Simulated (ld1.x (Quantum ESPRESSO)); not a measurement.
# Pseudopotential generation for Nd: TM, LDA (PW92)

Do these settings give a usable potential? It is generated, then checked for transferability, scattering, ghosts and hardness.

Method: ld1.x (Quantum ESPRESSO) 7.5, LDA (PW92), scalar-relativistic.

### Step 1. The atom and the settings

Typed settings, in words:

```json
{
  "element": "neodymium (Nd, Z = 60)",
  "type": "norm-conserving Troullier–Martins (Kleinman–Bylander form)",
  "frozen core": "[Kr] 4d10 5s2",
  "valence charge": "12",
  "reference configuration": "4f4 5p6 5d0 6s0 6p0 (charge +2)",
  "partial waves": "6s (bound, empty): rc 1.60 bohr; 5p (bound): rc 2.85 bohr; 5d (bound, empty): rc 3.25 bohr; 4f (bound): rc 1.30 bohr",
  "local potential": "all-electron potential smoothed inside 1.00 bohr (lloc = -1)",
  "core correction": "not asked for"
}
```

The nodes and maxima of the atom's own shells, from an earlier all-electron run, set the scale for the radii.

All-electron outer shells of the reference configuration (LDA (PW92), scalar-relativistic, ld1.x):

| shell | level (eV) | outermost node (bohr) | outermost maximum (bohr) |
| --- | --- | --- | --- |
| 4d | -129.49 | 0.29 | 0.62 |
| 5s | -53.65 | 0.72 | 1.32 |
| 5p | -35.15 | 0.77 | 1.50 |
| 4f | -14.86 | – | 0.67 |
| 5d | -13.71 | 0.88 | 2.10 |
| 6s | -13.41 | 1.74 | 3.30 |
| 6p | -9.50 | 2.05 | 3.98 |

### Step 2. Generation

File Nd.in:

```
 &input
   title='Nd', zed=60., rel=1, dft='PW', iswitch=3,
   config='[Xe] 4f4 5d0 6s0 6p0',
   nld=4, rlderiv=3.55, eminld=-5.0, emaxld=5.0, deld=0.02
 /
 &inputp
   pseudotype=2, tm=.true., lloc=-1, rcloc=1.00,
   nlcc=.false.,
   file_pseudopw='Nd.UPF', file_wfcaegen='ae.wfc', file_wfcncgen='nc.wfc', file_beta='beta', file_chi='chi'
 /
4
6S  1  0   0.00   0.00  1.60  1.60  0.0
5P  2  1   6.00   0.00  2.85  2.85  0.0
5D  3  2   0.00   0.00  3.25  3.25  0.0
4F  4  3   4.00   0.00  1.30  1.30  0.0
 &test
   configts(1)='4f4 5p6 5d0 6s0 6p0'
 /
```

Run with:

```bash
$ ld1.x < Nd.in > Nd.out
```

Output in Nd.out (without the banner and most projector matrices):

```text
     Program LD1 v.7.5
     --------------------------- All-electron run ----------------------------

     Nd
     scalar relativistic calculation

     atomic number is 60.00
     dft =PW   lsd =0 sic =0 latt =0  beta=0.20 tr2=1.0E-14
     Exchange-correlation= PW
                           (   1   4   0   0   0   0   0)
     mesh =1257 r(mesh) = 100.04854 a.u. xmin = -7.00 dx = 0.01250
     1 Ry =  13.60569312 eV, c = 137.03599908

     n l     nl                  e(Ry)          e(Ha)          e(eV)
     1 0     1S 1( 2.00)     -3187.8906     -1593.9453    -43373.4614
     2 0     2S 1( 2.00)      -516.4946      -258.2473     -7027.2676
     2 1     2P 1( 6.00)      -462.0329      -231.0165     -6286.2780
     3 0     3S 1( 2.00)      -112.7548       -56.3774     -1534.1078
     3 1     3P 1( 6.00)       -95.5784       -47.7892     -1300.4102
     4 0     4S 1( 2.00)       -23.1482       -11.5741      -314.9472
     4 1     4P 1( 6.00)       -17.5193        -8.7596      -238.3616
     3 2     3D 1(10.00)       -71.6916       -35.8458      -975.4144
     5 0     5S 1( 2.00)        -3.9432        -1.9716       -53.6503
     5 1     5P 1( 6.00)        -2.5837        -1.2919       -35.1531
     4 2     4D 1(10.00)        -9.5173        -4.7586      -129.4889
     4 3     4F 1( 4.00)        -1.0921        -0.5460       -14.8584
     5 2     5D 1( 0.00)        -1.0077        -0.5038       -13.7100
     6 0     6S 1( 0.00)        -0.9853        -0.4927       -13.4063
     6 1     6P 1( 0.00)        -0.6981        -0.3491        -9.4987

     final scf error:  3.6E-15 reached in  29 iterations

     Etot =  -19232.946895 Ry,   -9616.473447 Ha, -261677.573300 eV

     Ekin =   20466.086728 Ry,   10233.043364 Ha,  278455.295456 eV
     Encl =  -46671.384820 Ry,  -23335.692410 Ha, -634996.539492 eV
     Eh   =    7402.206024 Ry,    3701.103012 Ha,  100712.143599 eV
     Exc  =    -429.854827 Ry,    -214.927413 Ha,   -5848.472863 eV

     normalization and overlap integrals

     s(1S/1S) =  1.000000  <r> =   0.0236  <r2> =    0.0008  r(max) =   0.0151
     s(2S/2S) =  1.000000  <r> =   0.1010  <r2> =    0.0120  r(max) =   0.0857
     s(2P/2P) =  1.000000  <r> =   0.0888  <r2> =    0.0096  r(max) =   0.0693
     s(3S/3S) =  1.000000  <r> =   0.2667  <r2> =    0.0812  r(max) =   0.2449
     s(3P/3P) =  1.000000  <r> =   0.2647  <r2> =    0.0812  r(max) =   0.2389
     s(4S/4S) =  1.000000  <r> =   0.6077  <r2> =    0.4169  r(max) =   0.5659
     s(4P/4P) =  1.000000  <r> =   0.6436  <r2> =    0.4713  r(max) =   0.5875
     s(3D/3D) =  1.000000  <r> =   0.2418  <r2> =    0.0689  r(max) =   0.1956
     s(5S/5S) =  1.000000  <r> =   1.4687  <r2> =    2.4259  r(max) =   1.3240
     s(5P/5P) =  1.000000  <r> =   1.7136  <r2> =    3.3274  r(max) =   1.5003
     s(4D/4D) =  1.000000  <r> =   0.7077  <r2> =    0.5817  r(max) =   0.6176
     s(4F/4F) =  1.000000  <r> =   1.0814  <r2> =    1.5833  r(max) =   0.6657
     s(5D/5D) =  1.000000  <r> =   2.5786  <r2> =    7.6999  r(max) =   2.1026
     s(6S/6S) =  1.000000  <r> =   3.6112  <r2> =   14.5685  r(max) =   3.2975
     s(6P/6P) =  1.000000  <r> =   4.4061  <r2> =   21.7694  r(max) =   3.9775

     ------------------------ End of All-electron run ------------------------

     --------------------- Generating NC pseudopotential ---------------------

      Generating local potential from pseudized AE potential:
      Matching radius rcloc =   1.0000

      Local pseudo, rcloc= 1.006 Estimated cut-off energy=    24.11 Ry

      Wfc   6S  rcut= 1.617  Using Troullier-Martins method

      Wfc   5P  rcut= 2.874  Using Troullier-Martins method

      Wfc   5D  rcut= 3.257  Using Troullier-Martins method

      Wfc   4F  rcut= 1.291  Using Troullier-Martins method

     ------------------- End of pseudopotential generation -------------------

     [... the all-electron block is printed once more ...]


     Computing logarithmic derivative in   3.53221

       Warning: n=1, l=0 expected 0 nodes, found 1
       Setting wfc to zero for this iteration
       (This warning will only be printed once per wavefunction)

       Warning: n=3, l=1 expected 1 nodes, found 2
       Setting wfc to zero for this iteration
       (This warning will only be printed once per wavefunction)

     Computing logarithmic derivative in   3.53221
     Computing the partial wave expansion
     R is outside the sphere for l=    0 j= 0.00
     R is outside the sphere for l=    1 j= 0.00
     R is outside the sphere for l=    2 j= 0.00
     R is outside the sphere for l=    3 j= 0.00

     ---------------------- Testing the pseudopotential ----------------------

     Nd
     scalar relativistic calculation

     atomic number is 60.00   valence charge is 12.00
     dft =PW   lsd =0 sic =0 latt =0  beta=0.20 tr2=1.0E-14
     mesh =1257 r(mesh) = 100.04854 xmin = -7.00 dx = 0.01250

     n l     nl             e AE (Ry)        e PS (Ry)    De AE-PS (Ry)
     4 3     4F   1( 4.00)       -1.09207       -1.09205       -0.00003
     2 1     5P   1( 6.00)       -2.58370       -2.58370        0.00000
     3 2     5D   1( 0.00)       -1.00767       -1.00767        0.00000
     1 0     6S   1( 0.00)       -0.98535       -0.98535        0.00000
     3 1     6P   1( 0.00)       -0.69814       -0.69814        0.00000

     eps = 1.5E-15  iter =  6

     Etot =  -19232.946895 Ry,   -9616.473447 Ha, -261677.573300 eV
     Etotps =   -78.840756 Ry,     -39.420378 Ha,   -1072.683134 eV

     Ekin =     100.582286 Ry,      50.291143 Ha,    1368.491722 eV
     Encl =    -227.250273 Ry,    -113.625136 Ha,   -3091.897473 eV
     Ehrt =      62.170538 Ry,      31.085269 Ha,     845.873259 eV
     Ecxc =     -10.310343 Ry,      -5.155172 Ha,    -140.279367 eV
     Epseu=      -4.032964 Ry,      -2.016482 Ha,     -54.871274 eV

     ---------------------- End of pseudopotential test ----------------------
```

Run time: 4.6 s. Hardware: 1 thread of AMD EPYC 9R45, shared host. This counts the later configuration tests of the new file too.

Partial waves on a coarse radial grid (AE all-electron, PS pseudo):

```csv
r (bohr),4f AE,4f PS
0.163,0.1727,0.0281
0.325,0.6044,0.3027
0.488,0.8820,0.8019
0.650,0.9597,1.0697
0.813,0.9266,1.0158
0.975,0.8482,0.8718
1.138,0.7566,0.7577
1.300,0.6672,0.6672
1.463,0.5847,0.5847
1.625,0.5116,0.5116
1.788,0.4472,0.4472
1.950,0.3913,0.3913
2.113,0.3425,0.3425
2.275,0.3002,0.3002
2.438,0.2631,0.2631
2.600,0.2308,0.2308
2.763,0.2024,0.2024
2.925,0.1776,0.1776
3.088,0.1557,0.1557
3.250,0.1366,0.1366
3.413,0.1197,0.1197
3.575,0.1049,0.1049
3.738,0.0919,0.0919
3.900,0.0805,0.0805
4.063,0.0704,0.0704
4.225,0.0616,0.0616
```

(Continued in part 2 of 2.)
